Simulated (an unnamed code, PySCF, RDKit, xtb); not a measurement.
**BCOF2: from the formula to a structure**

Given the formula BCOF2 (odd number of electrons) and nothing else, which arrangement of the atoms is the most stable in the gas at 298.15 K, and what are its properties?

The funnel: GFN2-xTB relaxations, single points with a density functional, relaxations at B3LYP/6-31G*, harmonic vibrations, and a last energy at a higher level. All values are calculated.

6 further runs of the same task are left out: 6 set aside as unsound or not needed.

### 1 Candidates

A program enumerates the bonding patterns with one Lewis structure each (two rings at most, one unusual centre or charged pair), with their diastereomers. O–O, O–halogen and N–halogen bonds and N–N–N chains are not drawn. That gives 10 candidates.

| label | SMILES | spin |
| --- | --- | --- |
| c035 | O=B[C](F)F | doublet |
| c107 | FC1(F)[B]O1 | doublet |
| c135 | O=[C]B(F)F | doublet |
| c237 | FB1O[C]1F | doublet |
| c257 | [O]/[B-](F)=[C+]/F | doublet |
| c577 | F[B-]1(F)[C]=[O+]1 | doublet |
| c759 | O=C(F)[B]F | doublet |
| c864 | [B]O[C](F)F | doublet |
| c929 | [O]/[B-](F)=[C+]\F | doublet |
| c939 | F[B]O[C]F | doublet |

Candidates are built by distance geometry, with a force field where one applies, in up to four conformers (letters a to d). 6 starts with atoms placed at random are added, to find patterns that the rules miss.

Q: Predict the outcome of this search (final energies at CCSD(T)/def2-SVP + MP2/def2-TZVPP - MP2/def2-SVP).

| quantity | value |
| --- | --- |
| lowest structure found | O=[C]B(F)F, doublet, C2v |
| next finalist | [C]OB(F)F, doublet, 33.1 kcal/mol higher in G |
| share at equilibrium, among the finalists | 100.0 % |
| harmonic wavenumbers, lowest and highest (B3LYP/6-31G*) | 56 and 2156 cm⁻¹ |
| rotational constants, same geometry | 0.3296, 0.12, 0.08796 cm⁻¹ |
| dipole moment (PBE0/def2-TZVPD) | 0.40 D |
| HOMO energy (highest over α and β) (PBE0/def2-TZVPD) | -6.34 eV |
| LUMO energy (lowest over α and β) (PBE0/def2-TZVPD) | -2.69 eV |
| vertical ionisation energy (to the singlet cation) | 9.04 eV |
| vertical electron affinity | 0.38 eV |
| vertical quartet less doublet | +6.52 eV |

The search ends on `O=[C]B(F)F`. Among the finalists first place is clear (33.1 kcal/mol); structures outside the list aren't covered. GFN2-xTB, HF/STO-3G, r2SCAN-D4/def2-SVP, B3LYP/6-31G*, HF/def2-SVP and MP2/def2-SVP already put its bonding pattern lowest among the structures in one piece. The stability test raises a flag; for an open shell a flag towards a general spinor solution can be the free rotation of the spin. The search is not exhaustive (a finite list of starts, one conformer a finalist), so a lower isomer can't be ruled out.

Hardware: 52 of the runs behind this (inputs of 5 atoms; 1 unconverged or failed), on one thread of Arm Neoverse V1. One program was a development build of the unnamed code.
